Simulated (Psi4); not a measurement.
# wB97M-V/def2-SVP run of Si2H4ClF (SMILES F[SiH]([SiH3])Cl)

Aim: the energy change on altering one bond length of Si2H4ClF at wB97M-V/def2-SVP, from 2 runs. 

Program for the calculation: Psi4 1.11.

1 further run of the same task is left out (set aside as unsound or not needed).

### Step 1. Starting point

Si2H4ClF has 8 atoms, charge 0, and is taken as a singlet. SMILES: `F[SiH]([SiH3])Cl`. The shape is that of a PBE0-D4/def2-TZVP optimisation.

Bond lengths: F1–Si2 1.597 Å, Si2–Si3 2.339 Å, Si2–Cl4 2.049 Å, Si2–H5 1.481 Å, Si3–H6 1.487 Å, Si3–H7 1.486 Å, Si3–H8 1.485 Å. Some angles: F1–Si2–Si3 109.8°, F1–Si2–Cl4 107.9°, Si3–Si2–Cl4 109.0°, F1–Si2–H5 107.2°, Si3–Si2–H5 115.4°, Cl4–Si2–H5 107.3°, Si2–Si3–H6 110.0°, Si2–Si3–H7 108.3°, Si2–Si3–H8 109.2°, H6–Si3–H7 109.5°.

### Step 2. A single-point energy at wB97M-V/def2-SVP

Contents of input.dat:

```
memory 1.6 GB

molecule m {
  0 1
  F     -2.51144602     3.39545990     0.30462385
  Si    -0.72357613     1.53596939    -1.26177013
  Si     1.01856238    -1.49855282     1.43864850
  Cl    -2.89902885    -0.24585337    -3.92288246
  H      1.12741061     3.12825263    -2.63106568
  H      2.56190171    -0.24774309     3.42475066
  H      2.65223062    -3.20081811    -0.08390384
  H     -1.05182156    -2.97461789     2.62596342
  units bohr
  symmetry c1
  no_reorient
  no_com
}

set puream true
set e_convergence 1e-09
set d_convergence 1e-08
set scf_type pk
set dft_radial_points 99
set dft_spherical_points 590

energy_value = energy("wb97m-v/def2-SVP")
print_variables()
```

Run with:

```
$ psi4 -n 1 input.dat output.dat
```

output.dat:

```text
[...]
  Running in c1 symmetry.
[...]
  Nuclear repulsion =  276.204993575526203
[...]
  Multiplicity = 1
[...]
  Nalpha       = 29
  Nbeta        = 29
[...]
    Number of basis functions: 88
[...]
   @RKS iter   1: -1140.96836166282242   -5.11551e-01   4.02622e-03 DIIS/ADIIS
[...]
   @RKS iter  11: -1141.02171226753967   -2.50111e-12   3.57472e-09 DIIS
[...]
    Orbital Energies [Eh]
    ---------------------
    Doubly Occupied:
       1A   -101.841560     2A    -66.471583     3A    -66.404799
       4A    -24.909716     5A     -9.643969     6A     -7.353362
       7A     -7.347934     8A     -7.347509     9A     -5.514646
      10A     -5.457149    11A     -3.834425    12A     -3.832485
      13A     -3.829841    14A     -3.774559    15A     -3.774193
      16A     -3.774136    17A     -1.307432    18A     -0.953486
      19A     -0.697028    20A     -0.646587    21A     -0.573278
      22A     -0.567611    23A     -0.553541    24A     -0.479956
      25A     -0.462569    26A     -0.455512    27A     -0.446822
      28A     -0.432300    29A     -0.380953
[...]
  @RKS Final Energy: -1141.02171226753967
   => Energetics <=
    Nuclear Repulsion Energy =            276.2049935755262027
    One-Electron Energy =               -2129.3169622831692323
    Two-Electron Energy =                 774.2449783749956396
    DFT Exchange-Correlation Energy =     -62.3937235602066238
    Empirical Dispersion Energy =           0.0000000000000000
    VV10 Nonlocal Energy =                  0.2390016253142113
    Total Energy =                      -1141.0217122675396695
[...]
 Multipole Moments:
 ------------------------------------------------------------------------------------
     Multipole            Electronic (a.u.)      Nuclear  (a.u.)        Total (a.u.)
 ------------------------------------------------------------------------------------
 L = 1.  Multiply by 2.5417464519 to convert [e a0] to [Debye]
 Dipole X            :         63.0309559          -62.4669758            0.5639802
 Dipole Y            :        -23.7977508           23.6085373           -0.1892134
 Dipole Z            :         58.3022387          -58.1353454            0.1668933
 Magnitude           :                                                    0.6178420
[...]
```

It took 83 s on 1 thread of AMD EPYC 9R45 (Zen 5), shared host; peak memory 1.1 GiB.

### Step 3. The distorted shape

Contents of clfh4si2.json:

```json
{
  "schema_name": "qcschema_input",
  "schema_version": 1,
  "molecule": {
    "schema_name": "qcschema_molecule",
    "schema_version": 2,
    "symbols": ["F", "Si", "Si", "Cl", "H", "H", "H", "H"],
    "geometry": [-2.78913371, 3.1565834, 0.51004653, -1.00126383, 1.29709289, -1.05634746, 0.74087469, -1.73742932, 1.64407118, -3.17671654, -0.48472987, -3.71745978, 1.12741061, 3.12825263, -2.63106568, 2.28421401, -0.48661959, 3.63017333, 2.37454292, -3.43969461, 0.12151884, -1.32950926, -3.21349439, 2.8313861],
    "molecular_charge": 0,
    "molecular_multiplicity": 1,
    "fix_symmetry": "c1",
    "fix_com": true,
    "fix_orientation": true
  },
  "driver": "energy",
  "model": {
    "method": "wb97m-v",
    "basis": "def2-SVP"
  },
  "keywords": {
    "puream": true,
    "e_convergence": 1e-09,
    "d_convergence": 1e-08,
    "scf_type": "pk",
    "dft_radial_points": 99,
    "dft_spherical_points": 590
  }
}
```

Run with:

```
$ psi4 --qcschema clfh4si2.json -n 1 --memory 1600MB
```

stdout:

```text
[...]
  Running in c1 symmetry.
[...]
  Nuclear repulsion =  275.122490039934860
[...]
  Multiplicity = 1
[...]
  Nalpha       = 29
  Nbeta        = 29
[...]
    Number of basis functions: 88
[...]
   @RKS iter   1: -1140.95420426249439   -5.63569e-01   4.05941e-03 ADIIS/DIIS
[...]
   @RKS iter  11: -1141.00932302527531   -2.27374e-12   4.44383e-09 DIIS
[...]
    Orbital Energies [Eh]
    ---------------------
    Doubly Occupied:
       1A   -101.844844     2A    -66.484820     3A    -66.408769
       4A    -24.913750     5A     -9.647176     6A     -7.356624
       7A     -7.351087     8A     -7.350720     9A     -5.524557
      10A     -5.460946    11A     -3.844366    12A     -3.842466
      13A     -3.840106    14A     -3.778474    15A     -3.777933
      16A     -3.777889    17A     -1.310969    18A     -0.956128
      19A     -0.696701    20A     -0.646639    21A     -0.571057
      22A     -0.569427    23A     -0.552015    24A     -0.473942
      25A     -0.464844    26A     -0.452570    27A     -0.449146
      28A     -0.432218    29A     -0.377767
[...]
  @RKS Final Energy: -1141.00932302527531
   => Energetics <=
    Nuclear Repulsion Energy =            275.1224900399348599
    One-Electron Energy =               -2126.9716274390689250
    Two-Electron Energy =                 772.9557732799798941
    DFT Exchange-Correlation Energy =     -62.3549234028238999
    Empirical Dispersion Energy =           0.0000000000000000
    VV10 Nonlocal Energy =                  0.2389644967029511
    Total Energy =                      -1141.0093230252753074
[...]
 Multipole Moments:
 ------------------------------------------------------------------------------------
     Multipole            Electronic (a.u.)      Nuclear  (a.u.)        Total (a.u.)
 ------------------------------------------------------------------------------------
 L = 1.  Multiply by 2.5417464519 to convert [e a0] to [Debye]
 Dipole X            :         78.7809515          -78.2951743            0.4857772
 Dipole Y            :        -10.2931749            9.9925768           -0.3005981
 Dipole Z            :         46.6719282          -46.4262528            0.2456754
 Magnitude           :                                                    0.6218482
[...]
```

The result, in JSON:

```text
{
 "driver": "energy",
 "model": {
  "method": "wb97m-v",
  "basis": "def2-SVP"
 },
 "success": true,
 "return_result": -1141.0093230252753,
 "properties": {
  "calcinfo_nbasis": 88,
  "calcinfo_nmo": 88,
  "calcinfo_nalpha": 29,
  "calcinfo_nbeta": 29,
  "calcinfo_natom": 8,
  "nuclear_repulsion_energy": 275.12249003993486,
  "return_energy": -1141.0093230252753,
  "scf_one_electron_energy": -2126.971627439069,
  "scf_two_electron_energy": 772.9557732799799,
  "scf_vv10_energy": 0.23896449670295106,
  "scf_xc_energy": -62.3549234028239,
  "scf_dipole_moment": [0.48577723149529106, -0.3005981025140212, 0.24567539357285284],
  "scf_total_energy": -1141.0093230252753,
  "scf_iterations": 11
 }
}
```

It took 80 s on 1 thread of AMD EPYC 9R45 (Zen 5), shared host; peak memory 1.1 GiB.

### Step 4. Outcome

Level: wB97M-V/def2-SVP.

| quantity | value |
| --- | --- |
| first shape: total energy | -1141.02171 Eh |
| first shape: dipole moment | 1.57 D |
| first shape: HOMO energy | -10.37 eV |
| first shape: LUMO energy | 1.63 eV |
| first shape: HOMO–LUMO gap | 12.00 eV |
| distorted shape: total energy | -1141.00932 Eh |
| distorted shape: dipole moment | 1.58 D |
| distorted shape: HOMO energy | -10.28 eV |
| distorted shape: LUMO energy | 1.52 eV |
| distorted shape: HOMO–LUMO gap | 11.80 eV |
| energy change with the Si2–H5 bond stretched from 1.481 to 1.704 Å | 0.337 eV |

With the Si2–H5 bond stretched from 1.481 to 1.704 Å the energy rises by 0.34 eV (7.8 kcal/mol). The first shape isn't relaxed at this level, so the change isn't measured from a minimum.
